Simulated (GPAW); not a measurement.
The system is GeW.

```
Ge W
1.0
     0.00000    2.57761    2.57761
     2.57761    0.00000    2.57761
     2.57761    2.57761    0.00000
Ge W
1 1
Cartesian
  2.5776 2.5776 2.5776
  0.0000 0.0000 0.0000
```

The cell was built by a generator and needn't be a form met in nature.

- Program: GPAW 26.7.0
- Task: relaxation of cell and atoms
- Functional: BLYP
- Potentials or basis: PAW data sets generated in the run's folder for this functional
- Cutoff: 600 eV
- Basis: pw
- k mesh: 8 × 8 × 8
- Occupations: fermi-dirac, width 0.05 eV
- Spin: no spin polarisation

At the start: pressure 8.1 GPa; volume 17.13 Å³/atom.

Problem. Where does the relaxation end?

Solution. Over 4 steps the energy falls by 20.9 meV/atom and the volume is 17.99 Å³/atom (+5.0 %); space group Fm-3m (No. 225, to 0.05 Å).

Step by step:
```
step  energy change (eV)  largest force (eV/Å)  pressure (GPa)  volume (Å³)
   1              0.0000                0.0000            8.12        34.25
   2             -0.0259                0.0000            4.83        34.89
   3             -0.0417                0.0000            0.27        35.91
   4             -0.0418                0.0000            0.01        35.97
```

Final structure:
```
Ge W
1.0
     0.00000    2.62005    2.62005
     2.62005    0.00000    2.62005
     2.62005    2.62005    0.00000
Ge W
1 1
Direct
  0.50000 0.50000 0.50000
  0.00000 0.00000 0.00000
```

Caveat: the real-space grid changes only in steps as the cell moves.

The BLYP cell relaxation behind this (2 atoms in its input) needed 40 s of wall time on one thread of Arm Neoverse V2. The host was shared with other jobs, which can slow a run.
